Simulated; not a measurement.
# RbGdS2 (001): surface energy and levels

The task, for RbGdS2: cut the (001) surface, relax it and get its surface energy and levels.

Method: DFT PBE, scalar-relativistic, plane waves, PAW.

3 further runs of the same task are left out: 2 that didn't finish, 1 set aside as unsound or not needed. Runs told in other sessions of the task aren't counted.

**1. The system as given**

The structure is trigonal, space group R-3m (No. 166). Conventional cell: a = 4.132 Å, b = 4.132 Å, c = 23.021 Å, α = 90.00°, β = 90.00°, γ = 120.00°. Rb (site symmetry -3m) is surrounded by 6 S at 3.35 Å. Gd (site symmetry -3m) is surrounded by 6 S at 2.81 Å. S (site symmetry 3m) is surrounded by 3 Gd at 2.81 Å and 3 Rb at 3.35 Å.

Structure file:

```
Rb Gd S
1.0
     2.06587    1.19273    7.67371
    -2.06587    1.19273    7.67371
     0.00000   -2.38546    7.67371
Rb Gd S
1 1 2
Direct
  0.50000 0.50000 0.50000
  0.00000 0.00000 0.00000
  0.26905 0.26905 0.26905
  0.73095 0.73095 0.73095
```

This cell was relaxed beforehand with the same method: volume 28.36 Å³/atom, gap on the mesh 1.73 eV, site moments up to 6.9 μB.

**2. The bulk's band edges**

File input.yaml:

```yaml
crystal:
  lattice:
    - [2.0658693012, 1.1927301971, 7.6737085516]
    - [-2.0658693012, 1.1927301971, 7.6737085516]
    - [0.0, -2.3854603943, 7.6737085516]
  atoms:
    - { symbol: Rb, position: [0.5, 0.5, 0.5] }
    - { symbol: Gd, position: [0.0, 0.0, 0.0], spin: 7.59 }
    - { symbol: S, position: [0.2690459049, 0.2690459049, 0.2690459049] }
    - { symbol: S, position: [0.7309540951, 0.7309540951, 0.7309540951] }
basis:
  ecutwfc: 420
kpoints:
  mp_grid: { grid: [9, 9, 9] }
  band_path: { path: [VBM, CBM], npoints: 2 }
hamiltonian:
  xc: pbe
scf:
  occupations: { method: gaussian, width: 0.02 }
output:
  forces: true
  stress: true
  eigenvalues: true
  populations: true
magnetization:
  spin_polarized: true
```

Run with:

```bash
$ dft run input.yaml --threads 2 --pin off --max-ram 5632MiB --backend cpu --events-out ev --progress --plain --runs-dir out
```

Log (excerpt; [...] marks lines left out):

```text
Warning: RAYON_NUM_THREADS=2 ignored (pool sized by the plan → 2); use --threads N
[...]
Gd: projections on atomic orbitals take those of the free atom [Kr 4d10] 4f7 5s2 5p6 5d1 6s2, of charge +0.00 (hamiltonian.pseudopotentials.projection_atoms); the dataset's partial waves leave at most 2.5e-4 of an orbital's norm unspanned inside its sphere
[...]
Pseudopotentials: kind: paw
Pseudopotential: Rb, paw, valence charge 9, recommended cutoff 420 eV (normal), Rb.paw
Pseudopotential: Gd, paw, valence charge 18, recommended cutoff 420 eV (normal), Gd.paw
Pseudopotential: S, paw, valence charge 6, recommended cutoff 420 eV (normal), S.paw
Functional definition: PBE
[...]
Crystal: 4 atoms, lattice volume = 113.449 Å³
[...]
Fermi energy:    7.199525 eV
[...]
--- Forces (eV/Å), atoms counted from 1 ---
  atom   1  Rb    -0.00000000     0.00000000    -0.00000000
  atom   2  Gd    -0.00000000     0.00000000     0.00000000
  atom   3  S      0.00000000    -0.00000000     0.00214268
  atom   4  S      0.00000000     0.00000000    -0.00214268
[...]
--- Stress (GPa, compression-positive) ---
        0.032396       0.000000       0.000000
        0.000000       0.032396      -0.000000
        0.000000      -0.000000       0.034058
  P = ⅓ Tr σ = 0.0329 GPa (0.329 kbar)
--- Band table (eV; the first three rows and the last of 170) ---
[... band rows left out ...]
[...]
--- Löwdin populations: 4 sites ---
  site symbol       q [e]    m [muB]
     0     Rb      8.2515    -0.0003
     1     Gd     17.3554     6.9907
     2      S      6.6372     0.0016
     3      S      6.6372     0.0016
  spilling = 0.003045 (of n_electrons = 39.000000)
```

Wall time 10 s (2 threads of AMD EPYC 9R45 (Zen 5), shared host); peak memory 0.75 GiB.

It gives the reference energy and the valence top over the mean potential, needed to line up the bands later. Its energy with the smearing taken to zero: -3602.7914 eV/atom.

**3. Cutting the (001) slab**

Planes are indexed in the bulk's conventional cell (R-3m (No. 166)), a = 4.132 Å, b = 4.132 Å, c = 23.021 Å, α = 90.00°, β = 90.00°, γ = 120.00°.

The slab is a (001) slab, 13.0 Å thick as cut, with 15 Å of vacuum; its outer planes are S (top) and Rb (bottom).

The slab as cut. Layers, bottom to top:

| plane | atoms per cell | height over the lowest (Å) |
| --- | --- | --- |
| 1 | Rb | 0.00 |
| 2 | S | 2.36 |
| 3 | Gd | 3.84 |
| 4 | S | 5.32 |
| 5 | Rb | 7.67 |
| 6 | S | 10.03 |
| 7 | Gd | 11.51 |
| 8 | S | 12.99 |

[end of part 1 of 3]
